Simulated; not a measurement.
# Mg2PSe: the cost of one run

Computed with an electronic-structure code (DFT PBE, scalar-relativistic, plane waves, PAW, unless a step's input says otherwise).

4 further runs of the same task are left out: 1 that didn't finish, 3 set aside as unsound or not needed.

### 1 Starting point

It takes space group P-4m2 (No. 115, tetragonal). The conventional cell has a = 4.135 Å, b = 4.135 Å, c = 5.838 Å, α = 90.00°, β = 90.00°, γ = 90.00°. Mg (site symmetry 2mm) has 2 S at 2.49 Å and 2 Se at 2.58 Å as nearest neighbours. Around Se (site symmetry -4m2) lie 4 Mg at 2.58 Å. Around S (site symmetry -4m2) lie 4 Mg at 2.49 Å.

Coordinates:

```cif
data_structure
_symmetry_space_group_name_H-M 'P-4m2'
_symmetry_Int_Tables_number 115
_cell_length_a 4.1351
_cell_length_b 4.1351
_cell_length_c 5.8379
_cell_angle_alpha 90.000
_cell_angle_beta 90.000
_cell_angle_gamma 90.000
_cell_volume 99.83
loop_
_atom_site_label
_atom_site_type_symbol
_atom_site_symmetry_multiplicity
_atom_site_Wyckoff_symbol
_atom_site_fract_x
_atom_site_fract_y
_atom_site_fract_z
_atom_site_occupancy
Mg1 Mg 2 g 0.50000 0.00000 0.73679 1
Se1 Se 1 b 0.50000 0.50000 0.00000 1
S1 S 1 d 0.00000 0.00000 0.50000 1
```

It goes back to an entry of the Materials Project, which need not be the stable form.

This cell was relaxed beforehand with the same method: volume 24.96 Å³/atom, gap on the mesh 2.75 eV.

### 2 The substitution S → P

Mg2PSe starts from the relaxed positions of Mg2SeS, with all lengths scaled by 1.003, a guess from tabulated radii.

### 3 Probe: one point at the start (Mg2PSe)

input.yaml

```yaml
crystal:
  lattice:
    - [4.1460415269, 0.0, 0.0]
    - [0.0, 4.1460415269, 0.0]
    - [0.0, 0.0, 5.8533080615]
  atoms:
    - { symbol: Mg, position: [0.5, 0.0, 0.7367941332] }
    - { symbol: Mg, position: [0.0, 0.5, 0.2632058668] }
    - { symbol: Se, position: [0.5, 0.5, 0.0] }
    - { symbol: P, position: [0.0, 0.0, 0.5] }
basis:
  ecutwfc: 420
kpoints:
  mp_grid: { grid: [4, 4, 4] }
hamiltonian:
  xc: pbe
scf:
  occupations: { method: gaussian, width: 0.1 }
output:
  forces: true
  stress: true
  eigenvalues: true
```

Run with:

```console
$ dft run input.yaml --threads 1 --pin off --max-ram 2560MiB --backend cpu --events-out ev --progress --plain --runs-dir out
```

Q: Estimate wall time and peak memory on 1 thread of Intel Xeon Platinum 8259CL at 2.50GHz (Skylake/Cascade Lake), shared host.

About 3.7 s, with a peak of 0.38 GiB.
